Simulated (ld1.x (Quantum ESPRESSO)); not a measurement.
# A TM potential for astatine, from input to tests

Do these settings give a usable potential? It is generated, then checked for transferability, scattering, ghosts and hardness.

Method: ld1.x (Quantum ESPRESSO) 7.5, PBEsol, scalar-relativistic.

**1. The design**

Typed settings, in words:

```
element                 : astatine (At, Z = 85)
type                    : norm-conserving Troullier–Martins (Kleinman–Bylander form)
frozen core             : [Xe]
valence charge          : 31
reference configuration : 4f14 5d10 6s2 6p5
partial waves           : 6p (bound): rc 1.85 bohr; 5d (bound): rc 1.95 bohr; 4f (bound): rc 0.70 bohr; 6s (bound): rc 1.40 bohr
local potential         : the s channel
core correction         : not asked for
```

The nodes and maxima of the atom's own shells, from an earlier all-electron run, set the scale for the radii.

All-electron outer shells of the reference configuration (PBEsol, scalar-relativistic, ld1.x):

```
shell  level (eV)  outermost node (bohr)  outermost maximum (bohr)
   4f     -194.53                      –                      0.33
   5s     -186.52                   0.43                      0.74
   5p     -116.78                   0.46                      0.81
   5d      -39.60                   0.49                      0.97
   6s      -19.43                   0.93                      1.70
   6p       -6.69                   1.07                      2.16
```

**2. Generation**

Input file At.in:

```
 &input
   title='At', zed=85., rel=1, dft='PBESOL', iswitch=3,
   config='[Xe] 4f14 5d10 6s2 6p5',
   nld=4, rlderiv=2.15, eminld=-16.0, emaxld=5.0, deld=0.04
 /
 &inputp
   pseudotype=2, tm=.true., lloc=0,
   nlcc=.false.,
   file_pseudopw='At.UPF', file_wfcaegen='ae.wfc', file_wfcncgen='nc.wfc', file_beta='beta', file_chi='chi'
 /
4
6P  2  1   5.00   0.00  1.85  1.85  0.0
5D  3  2  10.00   0.00  1.95  1.95  0.0
4F  4  3  14.00   0.00  0.70  0.70  0.0
6S  1  0   2.00   0.00  1.40  1.40  0.0
 &test
   configts(1)='4f14 5d10 6s2 6p5'
 /
```

Run with:

```bash
$ ld1.x < At.in > At.out
```

The output, At.out (without the banner and most projector matrices):

```text
     Program LD1 v.7.5
     --------------------------- All-electron run ----------------------------

     At
     scalar relativistic calculation

     atomic number is 85.00
     dft =PBESOL   lsd =0 sic =0 latt =0  beta=0.20 tr2=1.0E-14
     Exchange-correlation= PBESOL
                           (   1   4  10   8   0   0   0)
     mesh =1285 r(mesh) = 100.21809 a.u. xmin = -7.00 dx = 0.01250
     1 Ry =  13.60569312 eV, c = 137.03599908

     n l     nl                  e(Ry)          e(Ha)          e(eV)
     1 0     1S 1( 2.00)     -7049.4427     -3524.7214    -95912.5543
     2 0     2S 1( 2.00)     -1278.0013      -639.0006    -17388.0934
     2 1     2P 1( 6.00)     -1086.6830      -543.3415    -14785.0760
     3 0     3S 1( 2.00)      -311.8023      -155.9012     -4242.2871
     3 1     3P 1( 6.00)      -257.5486      -128.7743     -3504.1267
     4 0     4S 1( 2.00)       -73.4093       -36.7046      -998.7842
     4 1     4P 1( 6.00)       -55.6473       -27.8237      -757.1203
     3 2     3D 1(10.00)      -204.8245      -102.4123     -2786.7799
     5 0     5S 1( 2.00)       -13.7091        -6.8546      -186.5224
     5 1     5P 1( 6.00)        -8.5830        -4.2915      -116.7780
     4 2     4D 1(10.00)       -35.9031       -17.9515      -488.4862
     4 3     4F 1(14.00)       -14.2974        -7.1487      -194.5256
     5 2     5D 1(10.00)        -2.9104        -1.4552       -39.5984
     6 0     6S 1( 2.00)        -1.4284        -0.7142       -19.4349
     6 1     6P 1( 5.00)        -0.4919        -0.2459        -6.6926

     final scf error:  9.3E-16 reached in  26 iterations

     Etot =  -45723.986014 Ry,  -22861.993007 Ha, -622106.522073 eV

     Ekin =   52269.747778 Ry,   26134.873889 Ha,  711166.147889 eV
     Encl = -114619.253969 Ry,  -57309.626984 Ha,-1559474.395487 eV
     Eh   =   17435.968351 Ry,    8717.984175 Ha,  237228.434682 eV
     Exc  =    -810.448175 Ry,    -405.224087 Ha,  -11026.709157 eV

     normalization and overlap integrals

     s(1S/1S) =  1.000000  <r> =   0.0153  <r2> =    0.0003  r(max) =   0.0093
     s(2S/2S) =  1.000000  <r> =   0.0643  <r2> =    0.0049  r(max) =   0.0541
     s(2P/2P) =  1.000000  <r> =   0.0588  <r2> =    0.0042  r(max) =   0.0454
     s(3S/3S) =  1.000000  <r> =   0.1659  <r2> =    0.0315  r(max) =   0.1526
     s(3P/3P) =  1.000000  <r> =   0.1685  <r2> =    0.0330  r(max) =   0.1545
     s(4S/4S) =  1.000000  <r> =   0.3633  <r2> =    0.1489  r(max) =   0.3438
     s(4P/4P) =  1.000000  <r> =   0.3886  <r2> =    0.1714  r(max) =   0.3614
     s(3D/3D) =  1.000000  <r> =   0.1528  <r2> =    0.0273  r(max) =   0.1249
     s(5S/5S) =  1.000000  <r> =   0.7883  <r2> =    0.6953  r(max) =   0.7370
     s(5P/5P) =  1.000000  <r> =   0.8950  <r2> =    0.9012  r(max) =   0.8145
     s(4D/4D) =  1.000000  <r> =   0.4065  <r2> =    0.1905  r(max) =   0.3706
     s(4F/4F) =  1.000000  <r> =   0.4178  <r2> =    0.2072  r(max) =   0.3270
     s(5D/5D) =  1.000000  <r> =   1.1231  <r2> =    1.4490  r(max) =   0.9703
     s(6S/6S) =  1.000000  <r> =   1.9516  <r2> =    4.2950  r(max) =   1.7029
     s(6P/6P) =  1.000000  <r> =   2.6279  <r2> =    7.9396  r(max) =   2.1594

     ------------------------ End of All-electron run ------------------------

     --------------------- Generating NC pseudopotential ---------------------

      Generating local pot.: lloc=0, matching radius rcloc =   1.4000

      Wfc   6P  rcut= 1.836  Using Troullier-Martins method

      Wfc   5D  rcut= 1.930  Using Troullier-Martins method

      Wfc   4F  rcut= 0.692  Using Troullier-Martins method

     ------------------- End of pseudopotential generation -------------------

     [... the all-electron block is printed once more ...]


     Computing logarithmic derivative in   2.14603

       Warning: n=4, l=3 expected 0 nodes, found 1
       Setting wfc to zero for this iteration
       (This warning will only be printed once per wavefunction)

     Message from routine run_pseudo:
     Warning: convergence not achieved
     Computing logarithmic derivative in   2.14603
     Computing the partial wave expansion
       no projector for channel:   0
     R is outside the sphere for l=    1 j= 0.00
     R is outside the sphere for l=    2 j= 0.00
     R is outside the sphere for l=    3 j= 0.00

     ---------------------- Testing the pseudopotential ----------------------

     At
     scalar relativistic calculation

     atomic number is 85.00   valence charge is 31.00
     dft =PBESOL   lsd =0 sic =0 latt =0  beta=0.20 tr2=1.0E-14
     mesh =1285 r(mesh) = 100.21809 xmin = -7.00 dx = 0.01250

     n l     nl             e AE (Ry)        e PS (Ry)    De AE-PS (Ry)
     4 3     4F   1(14.00)      -14.29737      -14.29757        0.00020
     3 2     5D   1(10.00)       -2.91043       -2.91043        0.00000
     1 0     6S   1( 2.00)       -1.42844       -1.42843       -0.00001
     2 1     6P   1( 5.00)       -0.49190       -0.49189       -0.00000

     eps = 5.0E-12  iter =201

     Etot =  -45723.986014 Ry,  -22861.993007 Ha, -622106.522073 eV
     Etotps = -1149.905941 Ry,    -574.952970 Ha,  -15645.267352 eV

     Ekin =    1633.658460 Ry,     816.829230 Ha,   22227.055675 eV
     Encl =   -1894.274913 Ry,    -947.137457 Ha,  -25772.923161 eV
     Ehrt =     938.830729 Ry,     469.415364 Ha,   12773.442791 eV
     Ecxc =     -75.306473 Ry,     -37.653236 Ha,   -1024.596756 eV
     Epseu=   -1752.813744 Ry,    -876.406872 Ha,  -23848.245901 eV

     ---------------------- End of pseudopotential test ----------------------
```

Run time: 4.1 s. Hardware: 1 thread of Neoverse-V2, shared host. (Generation and the later configuration tests together.)

All-electron and pseudo partial waves u(r) = r·R(r), from the program's wave files:

```tsv
r (bohr)	5d AE	5d PS
0.098	0.3882	0.0049
0.195	-0.1490	0.0372
0.292	-0.5565	0.1162
0.390	-0.4156	0.2491
0.488	-0.0084	0.4253
0.585	0.4104	0.6189
0.682	0.7369	0.8025
0.780	0.9481	0.9505
0.878	1.0537	1.0435
0.975	1.0789	1.0765
1.072	1.0503	1.0577
1.170	0.9874	0.9995
1.268	0.9059	0.9172
1.365	0.8174	0.8254
1.463	0.7273	0.7316
1.560	0.6416	0.6433
1.658	0.5609	0.5614
1.755	0.4883	0.4883
1.852	0.4230	0.4230
1.950	0.3646	0.3646
2.047	0.3137	0.3137
2.145	0.2689	0.2689
2.242	0.2303	0.2303
2.340	0.1966	0.1966
2.438	0.1676	0.1676
2.535	0.1430	0.1430
```

**3. Testing the new file in other configurations**

Input file At.test.in:

```
 &input
   title='At', zed=85., rel=1, dft='PBESOL', iswitch=2,
   config='[Xe] 4f14 5d10 6s2 6p5'
 /
 &test
   file_pseudo='At.UPF', nconf=8,
   configts(1)='4f14 5d10 6s2 6p5',
   configts(2)='4f14 5d10 6s2 6p4',
   configts(3)='4f14 5d10 6s2 6p3',
   configts(4)='4f14 5d10 6s2 6p2',
   configts(5)='4f14 5d10 6s2 6p5.3',
   configts(6)='4f13 5d10 6s2 6p5',
   configts(7)='4f14 5d9 6s2 6p5',
   configts(8)='4f14 5d10 6s1 6p6'
 /
```

Run with:

```bash
$ ld1.x < At.test.in > At.test.out
```

At.test.out, the pseudopotential blocks, each with the warnings that came before it:

```text
     Warning: convergence not achieved
     Warning: n=4, l=3 expected 0 nodes, found 1
     ---------------------- Testing the pseudopotential ----------------------

     At
     scalar relativistic calculation

     atomic number is 85.00   valence charge is 31.00
     dft =PBESOL   lsd =0 sic =0 latt =0  beta=0.20 tr2=1.0E-14
     mesh =1285 r(mesh) = 100.21809 xmin = -7.00 dx = 0.01250

     n l     nl             e AE (Ry)        e PS (Ry)    De AE-PS (Ry)
     4 3     4F   1(14.00)      -14.29737      -14.29757        0.00020
     3 2     5D   1(10.00)       -2.91043       -2.91043        0.00000
     1 0     6S   1( 2.00)       -1.42844       -1.42843       -0.00001
     2 1     6P   1( 5.00)       -0.49190       -0.49189       -0.00000

     eps = 3.8E-12  iter =201

     Etot =  -45723.986014 Ry,  -22861.993007 Ha, -622106.522073 eV
     Etotps = -1149.905941 Ry,    -574.952970 Ha,  -15645.267353 eV

     Ekin =    1633.658460 Ry,     816.829230 Ha,   22227.055674 eV
     Encl =   -1894.274913 Ry,    -947.137457 Ha,  -25772.923162 eV
     Ehrt =     938.830729 Ry,     469.415364 Ha,   12773.442791 eV
     Ecxc =     -75.306473 Ry,     -37.653236 Ha,   -1024.596756 eV
     Epseu=   -1752.813744 Ry,    -876.406872 Ha,  -23848.245901 eV

     ---------------------- End of pseudopotential test ----------------------

     Warning: convergence not achieved
     ---------------------- Testing the pseudopotential ----------------------

     At
     [...]
     n l     nl             e AE (Ry)        e PS (Ry)    De AE-PS (Ry)
     4 3     4F   1(14.00)      -14.96217      -14.94701       -0.01516  !
     3 2     5D   1(10.00)       -3.56986       -3.56555       -0.00431
     1 0     6S   1( 2.00)       -2.05400       -2.05296       -0.00104
     2 1     6P   1( 4.00)       -1.06659       -1.06630       -0.00029

     eps = 2.3E-11  iter =201

     Etot =  -45723.212856 Ry,  -22861.606428 Ha, -622096.002716 eV
     Etotps = -1149.132530 Ry,    -574.566265 Ha,  -15634.744558 eV
     dEtot_ae =       0.773159 Ry
     dEtot_ps =       0.773411 Ry,   Delta E=      -0.000253 Ry

     [...]
     ---------------------- End of pseudopotential test ----------------------

     Warning: convergence not achieved
     ---------------------- Testing the pseudopotential ----------------------

     At
     [...]
     n l     nl             e AE (Ry)        e PS (Ry)    De AE-PS (Ry)
     4 3     4F   1(14.00)      -15.71356      -15.67459       -0.03897  !
     3 2     5D   1(10.00)       -4.31064       -4.30002       -0.01062  !
     1 0     6S   1( 2.00)       -2.74430       -2.74177       -0.00253
     2 1     6P   1( 3.00)       -1.70040       -1.69967       -0.00073

     eps = 3.1E-10  iter =201

     Etot =  -45721.834306 Ry,  -22860.917153 Ha, -622077.246594 eV
     Etotps = -1147.753788 Ry,    -573.876894 Ha,  -15615.985818 eV
     dEtot_ae =       2.151708 Ry
     dEtot_ps =       2.152153 Ry,   Delta E=      -0.000445 Ry

     [...]
     ---------------------- End of pseudopotential test ----------------------

     Warning: convergence not achieved
     ---------------------- Testing the pseudopotential ----------------------

     At
     [...]
     n l     nl             e AE (Ry)        e PS (Ry)    De AE-PS (Ry)
     4 3     4F   1(14.00)      -16.53638      -16.46504       -0.07134  !
     3 2     5D   1(10.00)       -5.11692       -5.09818       -0.01873  !
     1 0     6S   1( 2.00)       -3.48403       -3.47966       -0.00437
     2 1     6P   1( 2.00)       -2.37958       -2.37835       -0.00123

     eps = 4.9E-11  iter =201

     Etot =  -45719.798698 Ry,  -22859.899349 Ha, -622049.550731 eV
     Etotps = -1145.718110 Ry,    -572.859055 Ha,  -15588.289010 eV
     dEtot_ae =       4.187316 Ry
     dEtot_ps =       4.187831 Ry,   Delta E=      -0.000515 Ry

     [...]
     ---------------------- End of pseudopotential test ----------------------

     Warning: convergence not achieved
     ---------------------- Testing the pseudopotential ----------------------

     At
     [...]
     n l     nl             e AE (Ry)        e PS (Ry)    De AE-PS (Ry)
     4 3     4F   1(14.00)      -14.11859      -14.12176        0.00317
     3 2     5D   1(10.00)       -2.73239       -2.73326        0.00088
     1 0     6S   1( 2.00)       -1.25717       -1.25736        0.00019
     2 1     6P   1( 5.30)       -0.33427       -0.33431        0.00004

     eps = 2.6E-14  iter =201

     Etot =  -45724.109688 Ry,  -22862.054844 Ha, -622108.204732 eV
     Etotps = -1150.029674 Ry,    -575.014837 Ha,  -15646.950834 eV
     dEtot_ae =      -0.123673 Ry
     dEtot_ps =      -0.123734 Ry,   Delta E=       0.000060 Ry

     [...]
     ---------------------- End of pseudopotential test ----------------------

     Warning: convergence not achieved
     ---------------------- Testing the pseudopotential ----------------------

     At
     [...]
     n l     nl             e AE (Ry)        e PS (Ry)    De AE-PS (Ry)
     4 3     4F   1(13.00)      -16.57052      -16.72981        0.15929  !
     3 2     5D   1(10.00)       -4.08643       -4.04576       -0.04067  !
     1 0     6S   1( 2.00)       -2.23523       -2.28664        0.05141  !
     2 1     6P   1( 5.00)       -1.16966       -1.14273       -0.02693  !

     eps = 4.7E-12  iter =201

     Etot =  -45708.569993 Ry,  -22854.284997 Ha, -621896.776417 eV
     Etotps = -1134.355161 Ry,    -567.177581 Ha,  -15433.688214 eV
     dEtot_ae =      15.416021 Ry
     dEtot_ps =      15.550780 Ry,   Delta E=      -0.134758 Ry

     [...]
     ---------------------- End of pseudopotential test ----------------------

     Warning: convergence not achieved
     ---------------------- Testing the pseudopotential ----------------------

     At
     [...]
     n l     nl             e AE (Ry)        e PS (Ry)    De AE-PS (Ry)
     4 3     4F   1(14.00)      -15.46576      -15.48334        0.01758  !
     3 2     5D   1( 9.00)       -3.92776       -3.92804        0.00028
     1 0     6S   1( 2.00)       -2.21260       -2.21338        0.00078
     2 1     6P   1( 5.00)       -1.16084       -1.15493       -0.00591  !

     eps = 3.9E-12  iter =201

     Etot =  -45720.578958 Ry,  -22860.289479 Ha, -622060.166702 eV
     Etotps = -1146.495647 Ry,    -573.247824 Ha,  -15598.867947 eV
     dEtot_ae =       3.407057 Ry
     dEtot_ps =       3.410293 Ry,   Delta E=      -0.003237 Ry

     [...]
     ---------------------- End of pseudopotential test ----------------------

     Warning: convergence not achieved
     ---------------------- Testing the pseudopotential ----------------------

     At
     [...]
     n l     nl             e AE (Ry)        e PS (Ry)    De AE-PS (Ry)
     4 3     4F   1(14.00)      -14.42366      -14.45970        0.03604  !
     3 2     5D   1(10.00)       -3.02396       -3.02930        0.00534  !
     1 0     6S   1( 1.00)       -1.49801       -1.49845        0.00044
     2 1     6P   1( 6.00)       -0.53752       -0.53698       -0.00054

     eps = 2.2E-12  iter =201

     Etot =  -45723.037546 Ry,  -22861.518773 Ha, -622093.617496 eV
     Etotps = -1148.956890 Ry,    -574.478445 Ha,  -15632.354851 eV
     dEtot_ae =       0.948469 Ry
     dEtot_ps =       0.949051 Ry,   Delta E=      -0.000582 Ry

     [...]
     ---------------------- End of pseudopotential test ----------------------
```

Excitation and ionisation energies from 4f14 5d10 6s2 6p5, with the error of the potential. A star marks tests that logged a warning.

```tsv
valence configuration	charge	ΔE all-electron (eV)	error AE − PS (meV)
4f14 5d10 6s2 6p4 *	+1	10.519	-3.4
4f14 5d10 6s2 6p3 *	+2	29.275	-6.1
4f14 5d10 6s2 6p2 *	+3	56.971	-7.0
4f14 5d10 6s2 6p5.3 *	-0.3	-1.683	+0.8
4f13 5d10 6s2 6p5 *	+1	209.746	-1833
4f14 5d9 6s2 6p5 *	+1	46.355	-44
4f14 5d10 6s1 6p6 *	0	12.905	-7.9
```

**4. Scattering by logarithmic derivatives**

Taken from the files of the generation run. The phase is arctan(r·u′/u) with u = r·R, unwrapped, with energies in Ry. A pole is an energy at which the radial function vanishes at the test radius. The pseudo phase is shifted by a multiple of π to meet the all-electron one at the reference energy. Levels narrower than the energy grid can be missing from the poles. The last column is the largest difference on the grid between −1 and +1 Ry.

| channel | radius (bohr) | reference (Ry) | poles AE | poles PS | window around the reference with phases within 0.05 rad (Ry) | largest difference near zero (rad) |
| --- | --- | --- | --- | --- | --- | --- |
| s | 2.15 | -1.43 | -13.70, 1.00 | 0.51, 3.14 | -13.7 to 0.6 | 0.069 |
| p | 2.15 | -0.49 | -8.54, 3.60 | 3.30 | above -8.3 | 0.009 |
| d | 2.15 | -2.91 | -2.65 | -2.65 | below 0.8 | 0.047 |
| f | 2.15 | -14.30 | 3.22 | none | below -0.6 | 0.412 |

Phases (rad) along the scan:

```tsv
E (Ry)	f AE	f PS	p AE	p PS
-16.00	1.457	1.457	1.447	-1.694
-15.04	1.454	1.454	1.443	-1.698
-14.08	1.450	1.450	1.438	-1.703
-13.12	1.446	1.446	1.432	-1.708
-12.16	1.442	1.442	1.425	-1.714
-11.20	1.437	1.437	1.417	-1.721
-10.24	1.431	1.431	1.406	-1.729
-9.28	1.424	1.425	1.386	-1.739
-8.32	1.417	1.417	-1.706	-1.750
-7.36	1.408	1.409	-1.752	-1.765
-6.40	1.397	1.398	-1.774	-1.783
-5.44	1.385	1.386	-1.800	-1.806
-4.48	1.368	1.371	-1.834	-1.840
-3.52	1.347	1.351	-1.886	-1.891
-2.56	1.316	1.325	-1.976	-1.982
-1.60	1.270	1.288	-2.179	-2.183
-0.64	1.183	1.231	-2.858	-2.858
0.32	0.961	1.132	-4.062	-4.069
1.28	-0.182	0.917	-4.464	-4.475
2.24	-1.328	0.286	-4.609	-4.623
3.20	-1.568	-0.793	-4.688	-4.705
4.16	-1.691	-1.234	-4.742	-4.765
```

**5. Cutoff and ghost test in a Bessel basis**

A separate test, outside the generator: the pseudo-atom's Hamiltonian at the reference potential is diagonalised in spherical Bessel functions j_l(qr) that vanish at 20 bohr, with q² up to the cutoff.

Even at 400 Ry an occupied level stays 2816 mRy from its reference, so no cutoffs are read. The ghost test is not conclusive.

**6. Outcome**

| quantity | value |
| --- | --- |
| cutoffs | not determined |
| bound ghosts | not determined |
| largest test error (AE − PS) | -1833 meV, for 4f13 5d10 6s2 6p5 (one of 8 tests with a warning) |
| largest phase difference near zero energy, channels read | 0.412 rad |

In words: By total energies transferability is poor: the largest error is 1833 meV on 209.7 eV, for 4f13 5d10 6s2 6p5. That test lies far up in energy; among those under 40 eV, nearer to bonding, the largest error is 7.9 meV. Even at 400 Ry an occupied level stays 2816 mRy from its reference, so no cutoffs are read. Ghosts could not be judged. Of the channels read, f scatters worst near zero energy, by up to 0.41 rad. 
